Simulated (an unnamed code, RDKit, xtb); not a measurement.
# C5H2BrClO2: which of the isomers drawn lies lowest?

A sample of isomers of C5H2BrClO2 is drawn. Aim: find which of them has the lowest free energy at 298.15 K, then its properties. The sample is small against all isomers, and the most stable one of this formula need not be in it.

Plan: many cheap relaxations first (GFN2-xTB), then density-functional screening, relaxation at PBE-D3(BJ)/def2-SVP, vibrations (at GFN2-xTB) and a final energy. The numbers are computed, not measured.

### Step 1. Candidates

Isomers were taken from a list of plausible structures; this is a sample, not all of them. That gives 6 candidates.

| label | SMILES | spin |
| --- | --- | --- |
| c077 | C#C/C(C(=O)O)=C(/Cl)Br | singlet |
| c167 | O=c1occ(Cl)cc1Br | singlet |
| c608 | O=C(Br)c1occc1Cl | singlet |
| c744 | O=C(Br)c1ccc(Cl)o1 | singlet |
| c901 | O=C(Br)c1cc(Cl)co1 | singlet |
| c985 | C#C/C(Br)=C(/Cl)OC=O | singlet |

Candidates are built by distance geometry, with a force field where one applies, in up to four conformers (letters a to d).

### Step 2. Cheap relaxation of all starts

All 9 starts are relaxed the same way. One of them, c901a (taken from a list of plausible isomers, embedded by distance geometry and MMFF94), in full:

File start.xyz:

```xyz
11
c901a
C      1.844614    -2.372702     1.029551
C      1.159042    -1.961544    -0.184148
C      1.446722    -2.164822    -1.464266
C      0.347941    -1.579866    -2.194691
C     -0.529000    -1.112513    -1.286636
Br     1.154481    -1.909826     2.734355
Cl     0.189376    -1.574537    -3.889487
O      2.931022    -2.941231     1.035171
O     -0.033358    -1.319194    -0.025078
H      2.299342    -2.663825    -1.894281
H     -1.455191    -0.579430    -1.361161
```

Started as:

```sh
$ xtb start.xyz --gfn 2 --opt
```

Log (excerpt; [...] marks lines left out):

```text
* xtb version 6.7.1
[...]
          :  # basis functions                  50          :
[...]
          :  # electrons                        48          :
[...]
          :  Hamiltonian                  GFN2-xTB          :
[...]
          :  net charge                          0          :
          :  unpaired electrons                  0          :
[...]
   *** convergence criteria satisfied after 16 iterations ***
[...]
   *** GEOMETRY OPTIMIZATION CONVERGED AFTER 8 ITERATIONS ***
[...]
   *** convergence criteria satisfied after 3 iterations ***
[...]
         ::                     SUMMARY                     ::
         :::::::::::::::::::::::::::::::::::::::::::::::::::::
         :: total energy             -28.476680381298 Eh    ::
         :: gradient norm              0.000535608504 Eh/a0 ::
         :: HOMO-LUMO gap              2.686924536028 eV    ::
         ::.................................................::
         :: SCC energy               -28.723428917988 Eh    ::
         :: -> isotropic ES            0.034327715889 Eh    ::
         :: -> anisotropic ES          0.000103837595 Eh    ::
         :: -> anisotropic XC         -0.000282106379 Eh    ::
         :: -> dispersion             -0.010828440356 Eh    ::
         :: repulsion energy           0.246748536690 Eh    ::
         :: add. restraining           0.000000000000 Eh    ::
         :: total charge               0.000000000000 e     ::
         :::::::::::::::::::::::::::::::::::::::::::::::::::::
[...]
        24        2.0000           -0.4293673             -11.6837 (HOMO)
        25                         -0.3306247              -8.9968 (LUMO)
[...]
     #   Z          covCN         q      C6AA      α(0)
     1   6          2.750     0.286    22.153     7.707
     2   6          3.221     0.094    25.236     8.167
     3   6          3.022    -0.051    29.233     8.869
     4   6          2.986     0.082    26.174     8.392
     5   6          3.083     0.075    26.241     8.398
     6  35          1.046    -0.138   188.850    22.158
     7  17          0.927    -0.128   103.143    15.537
     8   8          0.892    -0.290    19.587     5.935
     9   8          1.735    -0.120    16.119     5.421
    10   1          0.927     0.093     1.847     2.125
    11   1          0.926     0.098     1.804     2.100
[...]
     #   Z sym  total        # sym  WBO       # sym  WBO       # sym  WBO
 ---------------------------------------------------------------------------
     1   6      3.943 --     8      1.862     2      1.097     6      0.913
     2   6      3.912 --     3      1.456     9      1.110     1      1.097
                             5      0.129
     3   6      3.982 --     2      1.456     4      1.322    10      0.967
     4   6      3.923 --     5      1.484     3      1.322     7      1.009
     5   6      3.914 --     4      1.484     9      1.186    11      0.959
                             2      0.129
     6  35      1.195 --     1      0.913     8      0.201
     7  17      1.144 --     4      1.009
     8   8      2.218 --     1      1.862     6      0.201
     9   8      2.508 --     5      1.186     2      1.110
    10   1      0.991 --     3      0.967
    11   1      0.990 --     5      0.959
[...]
molecular dipole:
                 x           y           z       tot (Debye)
 q only:       -0.693       0.362      -0.759
   full:       -0.558       0.273      -1.469       4.054
molecular quadrupole (traceless):
[...]
          | TOTAL ENERGY              -28.476680381298 Eh   |
          | GRADIENT NORM               0.000535608504 Eh/α |
          | HOMO-LUMO GAP               2.686924536028 eV   |
           -------------------------------------------------
[...]
```

### Step 3. The minima found

9 of the 9 relaxations converged. 9 distinct structures remain:

| label | start | SMILES after | spin | energy (kcal/mol) |
| --- | --- | --- | --- | --- |
| c608a | drawn | O=C(Br)c1occc1Cl | singlet | 0.0 |
| c744a | drawn | O=C(Br)c1ccc(Cl)o1 | singlet | 0.9 |
| c744b | drawn | O=C(Br)c1ccc(Cl)o1 | singlet | 1.0 |
| c901a | drawn | O=C(Br)c1cc(Cl)co1 | singlet | 1.1 |
| c901b | drawn | O=C(Br)c1cc(Cl)co1 | singlet | 1.5 |
| c608b | drawn | O=C(Br)c1occc1Cl | singlet | 2.3 |
| c167a | drawn | O=c1occ(Cl)cc1Br | singlet | 4.5 |
| c077a | drawn | C#C/C(C(=O)O)=C(/Cl)Br | singlet | 47.3 |
| c985a | drawn | C#C/C(Br)=C(/Cl)OC=O | singlet | 55.3 |

### Step 4. Screening with a density functional

A choice of the minima (the low ones first, few conformers of a pattern, up to a cap) and the lowest that fell apart get a single point at r2SCAN-D4/def2-SVP on the tight-binding geometry, and one at HF/STO-3G for comparison. The lowest singlets are also tried as triplets at the same geometry (label ending in t). The first, c608a:

File input.yaml:

```yaml
basis:
  gaussian:
    orbitals: def2-SVP
crystal:
  periodic: [false, false, false]
  atoms:
    - {symbol: C, position_ang: [0.106797, -2.590186, -0.273419]}
    - {symbol: C, position_ang: [0.447689, -1.218029, -0.505376]}
    - {symbol: C, position_ang: [0.159159, 0.829671, -1.140887]}
    - {symbol: C, position_ang: [1.441169, 0.784719, -0.668210]}
    - {symbol: C, position_ang: [1.642193, -0.548415, -0.250825]}
    - {symbol: Br, position_ang: [-1.738354, -2.967049, -0.842716]}
    - {symbol: Cl, position_ang: [3.042609, -1.211973, 0.424925]}
    - {symbol: O, position_ang: [0.768794, -3.460294, 0.190048]}
    - {symbol: O, position_ang: [-0.435909, -0.352288, -1.046419]}
    - {symbol: H, position_ang: [-0.413722, 1.636656, -1.555342]}
    - {symbol: H, position_ang: [2.151723, 1.582577, -0.620047]}
hamiltonian:
  xc: {name: r2SCAN}
  dispersion: d4
magnetization:
  spin_polarized: false
scf:
  lower_state_search: off
```

Started as:

```sh
$ dft run input.yaml --threads 4 --pin off --max-ram 7830MiB --events-out events.jsonl --progress --plain --runs-dir runs
```

Log (excerpt; [...] marks lines left out):

```text
Warning: RAYON_NUM_THREADS=4 ignored (pool sized by the plan → 4); use --threads N
Functional definition: r2SCAN
  name "r2SCAN"
[...]
1732 factors; their error is unknown
[...]
mean field -91854.51451815 eV, -3375.5911473158 hartree, gradient 6.8e-6 eV, S^2 0.000000; 0 other end points of the search recorded, 0 dependent functions left out
reference -91854.51452619 eV, -3375.5911476115 hartree; 50, 50 occupied and 108, 108 virtual orbitals, 1732 factors
Total energy: -91854.62076720 eV, -3375.5950518966 hartree
Checks for a lower state left out: stability, starts, cluster_reference, orbital_swaps, neighbouring_geometries, increment
```

Run time: 2.8 s. Hardware: 4 threads of Arm Neoverse V1, shared host; peak memory 0.24 GiB.

Relative energies in kcal/mol, each column from its lowest structure that stays in one piece:

| label | SMILES | spin | GFN2-xTB | HF/STO-3G | r2SCAN-D4/def2-SVP |
| --- | --- | --- | --- | --- | --- |
| c744b | O=C(Br)c1ccc(Cl)o1 | singlet | 1.0 | 1.5 | 0.0 |
| c744a | O=C(Br)c1ccc(Cl)o1 | singlet | 0.9 | 0.8 | 0.3 |
| c608a | O=C(Br)c1occc1Cl | singlet | 0.0 | 1.8 | 2.0 |
| c901b | O=C(Br)c1cc(Cl)co1 | singlet | 1.5 | 0.6 | 2.0 |
| c901a | O=C(Br)c1cc(Cl)co1 | singlet | 1.1 | 0.0 | 2.1 |
| c167a | O=c1occ(Cl)cc1Br | singlet | 4.5 | 5.2 | 3.2 |
| c608b | O=C(Br)c1occc1Cl | singlet | 2.3 | 4.3 | 4.1 |
| c744bt | O=C(Br)c1ccc(Cl)o1 | triplet | – | – | 69.2 |
| c608at | O=C(Br)c1occc1Cl | triplet | – | – | 72.3 |

### Step 5. Relaxing the best candidates

4 candidates are relaxed at PBE-D3(BJ)/def2-SVP (chosen among the lowest in one piece, one conformer a pattern). The first, c744b:

File input.yaml:

```yaml
crystal:
  periodic: [false, false, false]
  atoms:
    - symbol: C
      position_ang: [-0.424871, -2.436340, -0.646496]
    - symbol: C
      position_ang: [0.369364, -1.242454, -0.584474]
    - symbol: C
      position_ang: [0.077250, 0.091654, -0.791699]
    - symbol: C
      position_ang: [1.270525, 0.798659, -0.587061]
    - symbol: C
      position_ang: [2.210883, -0.151885, -0.266253]
    - symbol: Br
      position_ang: [-2.292839, -2.015060, -1.127706]
    - symbol: Cl
      position_ang: [3.852850, 0.008524, 0.100528]
    - symbol: O
      position_ang: [-0.123841, -3.565716, -0.456582]
    - symbol: O
      position_ang: [1.687819, -1.374630, -0.262243]
    - symbol: H
      position_ang: [-0.875819, 0.502013, -1.057834]
    - symbol: H
      position_ang: [1.425823, 1.854000, -0.661417]
basis:
  gaussian: {orbitals: def2-SVP}
hamiltonian: {xc: {name: PBE}, dispersion: d3bj}
scf: {lower_state_search: "off"}
relax: {f_tol: 0.006}
```

Started as:

```sh
$ dft run input.yaml --threads 4 --pin off --max-ram 7830MiB --events-out events.jsonl --progress --plain --runs-dir runs
```

Log:

```text
Warning: RAYON_NUM_THREADS=4 ignored (pool sized by the plan → 4); use --threads N
The last accepted step is kept in runs//last_step.txt (removed where the run ends without a failure and the disk answers)
Functional definition: PBE
  name "PBE"
  parameter kappa = 0.804
  parameter beta = 0.06672455060314922
  exchange = pbe_x(kappa = kappa, mu = beta*pi^2/3)
  correlation = pbe_c(beta = beta)
these checks for a lower state are left out or cut short: stability, starts, cluster_reference, orbital_swaps, neighbouring_geometries, increment
1732 factors; their error is unknown
mean field evaluation 1: about -91822.0346 eV, gradient 7.2e1 eV
mean field evaluation 2: about -91768.5274 eV, gradient 1.6e2 eV
mean field evaluation 4: about -91834.2077 eV, gradient 1.6e1 eV
mean field evaluation 8: about -91834.7636 eV, gradient 4.7e-1 eV
mean field evaluation 16: about -91834.6278 eV, gradient 1.9e-3 eV
mean field -91834.62775880 eV, -3374.8603223894 hartree, gradient 7.9e-6 eV, S^2 0.000000; 0 other end points of the search recorded, 0 dependent functions left out
the calculation of the forces begins
reference -91834.62779037 eV, -3374.8603235495 hartree; 50, 50 occupied and 108, 108 virtual orbitals, 1732 factors
relax step   1: F+E_penalty+E_count = -91834.98075710 eV  Δ(F+E_penalty+E_count) = +0.000e0 eV  max|allowed force component| = 1.381e0 eV/Å  Δτ_max = 0.0000 Å  (22 SCF iters, accepted)
these checks for a lower state are left out or cut short: stability, starts, cluster_reference, orbital_swaps, neighbouring_geometries, increment
1732 factors; their error is unknown
mean field evaluation 32: about -91834.7119 eV, gradient 1.3e-6 eV
mean field -91834.71187638 eV, -3374.8634136534 hartree, gradient 1.3e-6 eV, S^2 0.000000; 0 other end points of the search recorded, 0 dependent functions left out
the calculation of the forces begins
reference -91834.71190832 eV, -3374.8634148274 hartree; 50, 50 occupied and 108, 108 virtual orbitals, 1732 factors
relax step   2: F+E_penalty+E_count = -91835.06451662 eV  Δ(F+E_penalty+E_count) = -8.376e-2 eV  max|allowed force component| = 4.071e-1 eV/Å  Δτ_max = 0.0471 Å  (24 SCF iters, accepted)
these checks for a lower state are left out or cut short: stability, starts, cluster_reference, orbital_swaps, neighbouring_geometries, increment
1732 factors; their error is unknown
mean field -91834.72218238 eV, -3374.8637923920 hartree, gradient 1.3e-6 eV, S^2 0.000000; 0 other end points of the search recorded, 0 dependent functions left out
the calculation of the forces begins
reference -91834.72221451 eV, -3374.8637935729 hartree; 50, 50 occupied and 108, 108 virtual orbitals, 1732 factors
relax step   3: F+E_penalty+E_count = -91835.07466483 eV  Δ(F+E_penalty+E_count) = -1.015e-2 eV  max|allowed force component| = 1.086e-1 eV/Å  Δτ_max = 0.0268 Å  (24 SCF iters, accepted)
[... 5 lines left out ...]
relax step   4: F+E_penalty+E_count = -91835.07518634 eV  Δ(F+E_penalty+E_count) = -5.215e-4 eV  max|allowed force component| = 5.241e-2 eV/Å  Δτ_max = 0.0100 Å  (24 SCF iters, accepted)
[... 5 lines left out ...]
relax step   5: F+E_penalty+E_count = -91835.07564557 eV  Δ(F+E_penalty+E_count) = -4.592e-4 eV  max|allowed force component| = 2.135e-2 eV/Å  Δτ_max = 0.0060 Å  (25 SCF iters, accepted)
[... 5 lines left out ...]
relax step   6: F+E_penalty+E_count = -91835.07565652 eV  Δ(F+E_penalty+E_count) = -1.094e-5 eV  max|allowed force component| = 6.844e-3 eV/Å  Δτ_max = 0.0022 Å  (15 SCF iters, accepted)
[... 6 lines left out ...]
relax step   7: F+E_penalty+E_count = -91835.07565693 eV  Δ(F+E_penalty+E_count) = -4.107e-7 eV  max|allowed force component| = 8.491e-3 eV/Å  Δτ_max = 0.0007 Å  (14 SCF iters, accepted)
these checks for a lower state are left out or cut short: stability, starts, cluster_reference, orbital_swaps, neighbouring_geometries, increment
1732 factors; their error is unknown
mean field -91834.72325809 eV, -3374.8638319236 hartree, gradient 1.2e-6 eV, S^2 0.000000; 0 other end points of the search recorded, 0 dependent functions left out
the calculation of the forces begins
reference -91834.72329026 eV, -3374.8638331058 hartree; 50, 50 occupied and 108, 108 virtual orbitals, 1732 factors
relax step   8: F+E_penalty+E_count = -91835.07565894 eV  Δ(F+E_penalty+E_count) = -2.010e-6 eV  max|allowed force component| = 7.639e-4 eV/Å  Δτ_max = 0.0006 Å  (13 SCF iters, accepted)
Total energy: -91835.07569111 eV, -3374.8767835981 hartree
Atom 0 at    -0.438127    -2.451739    -0.647214 Å, force     0.000272     0.000166     0.000055 eV/Å
Atom 1 at     0.341410    -1.228603    -0.592528 Å, force    -0.000764    -0.000310    -0.000021 eV/Å
Atom 2 at     0.068678     0.118249    -0.797160 Å, force     0.000417     0.000359     0.000010 eV/Å
Atom 3 at     1.284791     0.821869    -0.585830 Å, force    -0.000327     0.000322    -0.000117 eV/Å
Atom 4 at     2.218648    -0.152359    -0.265275 Å, force    -0.000229    -0.000626     0.000015 eV/Å
Atom 5 at    -2.346694    -2.076770    -1.133474 Å, force    -0.000132     0.000103    -0.000057 eV/Å
Atom 6 at     3.872815    -0.035433     0.109977 Å, force    -0.000049     0.000252    -0.000047 eV/Å
Atom 7 at    -0.059944    -3.570800    -0.441592 Å, force     0.000051    -0.000029    -0.000031 eV/Å
Atom 8 at     1.674899    -1.383826    -0.263949 Å, force     0.000679    -0.000191     0.000174 eV/Å
Atom 9 at    -0.908484     0.530195    -1.069094 Å, force     0.000011    -0.000068     0.000018 eV/Å
Atom 10 at     1.469151     1.897983    -0.655097 Å, force     0.000069     0.000020     0.000002 eV/Å
Dipole moment:     0.303082     0.790126    -0.011605 e Å
Checks for a lower state left out: stability, starts, cluster_reference, orbital_swaps, neighbouring_geometries, increment
```

Run time: 13 s. Hardware: 4 threads of Arm Neoverse V1, shared host; peak memory 0.23 GiB.

Energy change by step (eV): 0.0000, -0.0838, -0.0939, -0.0944, -0.0949, -0.0949, -0.0949, -0.0949.

After the run. Bond lengths: C1–C2 1.451 Å, C2–C3 1.389 Å, C3–C4 1.421 Å, C4–C5 1.387 Å, C1–Br6 2.005 Å, C5–Cl7 1.700 Å, C1–O8 1.199 Å, C2–O9 1.382 Å, C5–O9 1.346 Å, C3–H10 1.095 Å, C4–H11 1.094 Å. Some angles: C1–C2–C3 134.9°, C1–C2–O9 115.6°, C3–C2–O9 109.5°, C2–C1–Br6 111.3°, C2–C1–O8 127.6°, Br6–C1–O8 121.1°, C2–C3–C4 106.9°, C3–C4–C5 105.2°, C4–C5–Cl7 131.1°, C4–C5–O9 111.8°.

### Step 6. After refinement

| label | spin | r2SCAN-D4/def2-SVP (kcal/mol) | PBE-D3(BJ)/def2-SVP, relaxed (kcal/mol) | time |
| --- | --- | --- | --- | --- |
| c744b | singlet | 0.0 | 0.0 | 13 s |
| c608a | singlet | 2.0 | 1.6 | 15 s |
| c901b | singlet | 2.0 | 1.8 | 13 s |
| c167a | singlet | 3.2 | 3.3 | 16 s |

c744b: Bond lengths: C1–C2 1.451 Å, C2–C3 1.389 Å, C3–C4 1.421 Å, C4–C5 1.387 Å, C1–Br6 2.005 Å, C5–Cl7 1.700 Å, C1–O8 1.199 Å, C2–O9 1.382 Å, C5–O9 1.346 Å, C3–H10 1.095 Å, C4–H11 1.094 Å. Some angles: C1–C2–C3 134.9°, C1–C2–O9 115.6°, C3–C2–O9 109.5°, C2–C1–Br6 111.3°, C2–C1–O8 127.6°, Br6–C1–O8 121.1°, C2–C3–C4 106.9°, C3–C4–C5 105.2°, C4–C5–Cl7 131.1°, C4–C5–O9 111.8°.

c608a: Bond lengths: C1–C2 1.452 Å, C3–C4 1.379 Å, C2–C5 1.399 Å, C4–C5 1.427 Å, C1–Br6 1.994 Å, C5–Cl7 1.708 Å, C1–O8 1.201 Å, C2–O9 1.369 Å, C3–O9 1.351 Å, C3–H10 1.095 Å, C4–H11 1.094 Å. Some angles: C1–C2–C5 130.0°, C1–C2–O9 121.4°, C5–C2–O9 108.6°, C2–C1–Br6 113.1°, C2–C1–O8 125.7°, Br6–C1–O8 121.2°, C3–C4–C5 105.2°, C4–C3–O9 111.4°, C2–C5–C4 107.0°, C2–C5–Cl7 127.1°.

c901b: Bond lengths: C1–C2 1.457 Å, C2–C3 1.388 Å, C3–C4 1.424 Å, C4–C5 1.387 Å, C1–Br6 1.999 Å, C4–Cl7 1.719 Å, C1–O8 1.199 Å, C2–O9 1.374 Å, C5–O9 1.349 Å, C3–H10 1.094 Å, C5–H11 1.094 Å. Some angles: C1–C2–C3 134.4°, C1–C2–O9 115.6°, C3–C2–O9 110.0°, C2–C1–Br6 111.6°, C2–C1–O8 127.1°, Br6–C1–O8 121.3°, C2–C3–C4 105.6°, C3–C4–C5 106.8°, C3–C4–Cl7 126.9°, C5–C4–Cl7 126.3°.

c167a: Bond lengths: C2–C3 1.371 Å, C3–C4 1.433 Å, C1–C5 1.468 Å, C4–C5 1.374 Å, C5–Br6 1.882 Å, C3–Cl7 1.735 Å, C1–O8 1.205 Å, C1–O9 1.426 Å, C2–O9 1.342 Å, C2–H10 1.100 Å, C4–H11 1.099 Å. Some angles: C2–C3–C4 118.8°, C2–C3–Cl7 120.8°, C4–C3–Cl7 120.4°, C3–C2–O9 121.8°, C3–C4–C5 119.5°, C1–C5–C4 122.5°, C1–C5–Br6 115.8°, C4–C5–Br6 121.7°, C5–C1–O8 128.9°, C5–C1–O9 113.2°.

### Step 7. Vibrations and thermal terms

The lowest few in one piece go on as finalists. In this search the thermal terms come from GFN2-xTB at its own nearest minimum. The first, c744b:

File start.xyz:

```xyz
11
c744b
C     -0.438127    -2.451739    -0.647214
C      0.341410    -1.228603    -0.592528
C      0.068678     0.118249    -0.797160
C      1.284791     0.821869    -0.585830
C      2.218648    -0.152359    -0.265275
Br    -2.346694    -2.076770    -1.133474
Cl     3.872815    -0.035433     0.109977
O     -0.059944    -3.570800    -0.441592
O      1.674899    -1.383826    -0.263949
H     -0.908484     0.530195    -1.069094
H      1.469151     1.897983    -0.655097
```

Started as:

```sh
$ xtb start.xyz --gfn 2 --ohess tight
```

Log (excerpt; [...] marks lines left out):

```text
* xtb version 6.7.1
[...]
          :  # basis functions                  50          :
[...]
          :  # electrons                        48          :
[...]
          :  Hamiltonian                  GFN2-xTB          :
[...]
          :  net charge                          0          :
          :  unpaired electrons                  0          :
[...]
   *** convergence criteria satisfied after 16 iterations ***
[...]
   *** GEOMETRY OPTIMIZATION CONVERGED AFTER 6 ITERATIONS ***
[...]
   *** convergence criteria satisfied after 3 iterations ***
[...]
         ::                     SUMMARY                     ::
         :::::::::::::::::::::::::::::::::::::::::::::::::::::
         :: total energy             -28.476956935581 Eh    ::
         :: gradient norm              0.000402374472 Eh/a0 ::
         :: HOMO-LUMO gap              2.819755035449 eV    ::
         ::.................................................::
         :: SCC energy               -28.725475108592 Eh    ::
         :: -> isotropic ES            0.037040674421 Eh    ::
         :: -> anisotropic ES         -0.000749802398 Eh    ::
         :: -> anisotropic XC         -0.001767497522 Eh    ::
         :: -> dispersion             -0.010844316717 Eh    ::
         :: repulsion energy           0.248518173011 Eh    ::
         :: add. restraining           0.000000000000 Eh    ::
         :: total charge              -0.000000000000 e     ::
         :::::::::::::::::::::::::::::::::::::::::::::::::::::
[...]
        24        2.0000           -0.4314296             -11.7398 (HOMO)
        25                         -0.3278055              -8.9200 (LUMO)
[...]
molecular dipole:
                 x           y           z       tot (Debye)
 q only:        0.370       1.582      -0.079
   full:        1.210       1.387       0.138       4.692
molecular quadrupole (traceless):
[...]
          | TOTAL ENERGY              -28.476956935586 Eh   |
          | TOTAL ENTHALPY            -28.409332393304 Eh   |
          | TOTAL FREE ENERGY         -28.453714726514 Eh   |
          | GRADIENT NORM               0.000402220899 Eh/α |
[...]
```

### Step 8. Thermal terms of the finalists

As xtb prints them, at 298.15 K, with its own treatment of low modes:

| label | SMILES | spin | lowest mode (cm⁻¹) | zero-point (kcal/mol) | G − E (kcal/mol) |
| --- | --- | --- | --- | --- | --- |
| c744b | O=C(Br)c1ccc(Cl)o1 | singlet | 46 | 36.7 | 14.6 |
| c608a | O=C(Br)c1occc1Cl | singlet | 46 | 36.7 | 14.6 |
| c901b | O=C(Br)c1cc(Cl)co1 | singlet | 56 | 36.6 | 14.4 |
| c167a | O=c1occ(Cl)cc1Br | singlet | 92 | 36.3 | 14.4 |

(Part 1 of 2 ends here.)
